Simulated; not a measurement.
# LiAl2Pd: the cost of one run

Computed with an electronic-structure code (DFT PBE, scalar-relativistic, plane waves, PAW, unless a step's input says otherwise).

1 further run of the same task is left out (it didn't finish).

**1. The starting structure**

The structure is hexagonal, space group P6/mmm (No. 191). Conventional cell: a = 3.695 Å, b = 3.695 Å, c = 4.656 Å, α = 90.00°, β = 90.00°, γ = 120.00°. Around Li (site symmetry 6/mmm) lie 2 Pd at 2.33 Å. Al (site symmetry -6m2) has 3 Al at 2.13 Å and 3 Pd at 2.13 Å in its first shell of neighbours. Around Pd (site symmetry 6/mmm) lie 6 Al at 2.13 Å and 2 Li at 2.33 Å.

As a file:

```
CELL_PARAMETERS angstrom
3.69463 0.00000 0.00000
-1.84731 3.19964 0.00000
0.00000 0.00000 4.65625
ATOMIC_POSITIONS crystal
Li 0.00000 0.00000 0.50000
Al 0.33333 0.66667 0.00000
Al 0.66667 0.33333 0.00000
Pd 0.00000 0.00000 0.00000
```

This is candidate A: NaLi2N type (P6/mmm, No. 191).

(A quick probe on a coarse mesh, which set the mesh and smearing, is not shown.)

**3. A loose first relaxation (candidate A)**

File input.yaml:

```yaml
crystal:
  lattice:
    - [3.6946295529, 0.0, 0.0]
    - [-1.8473147765, 3.1996430504, 0.0]
    - [0.0, 0.0, 4.6562469685]
  atoms:
    - { symbol: Li, position: [0.0, 0.0, 0.5] }
    - { symbol: Al, position: [0.3333333333, 0.6666666667, 0.0] }
    - { symbol: Al, position: [0.6666666667, 0.3333333333, 0.0] }
    - { symbol: Pd, position: [0.0, 0.0, 0.0] }
basis:
  ecutwfc: 420
kpoints:
  mp_grid: { grid: [6, 6, 4] }
hamiltonian:
  xc: pbe
scf:
  occupations: { method: gaussian, width: 0.1 }
  lower_state_search: "off"
output:
  forces: true
  stress: true
  eigenvalues: true
relax:
  adjacent_minimum: "off"
  f_tol: 0.04
  max_steps: 70
  cell: { stress_tol: 0.4 }
```

Launch:

```
> dft run input.yaml --threads 1 --pin off --max-ram 2560MiB --backend cpu --events-out ev --progress --plain --runs-dir out
```

What time and memory should one allow on 1 thread of Arm Neoverse V1, shared host?

About 19 s, with a peak of 0.35 GiB.
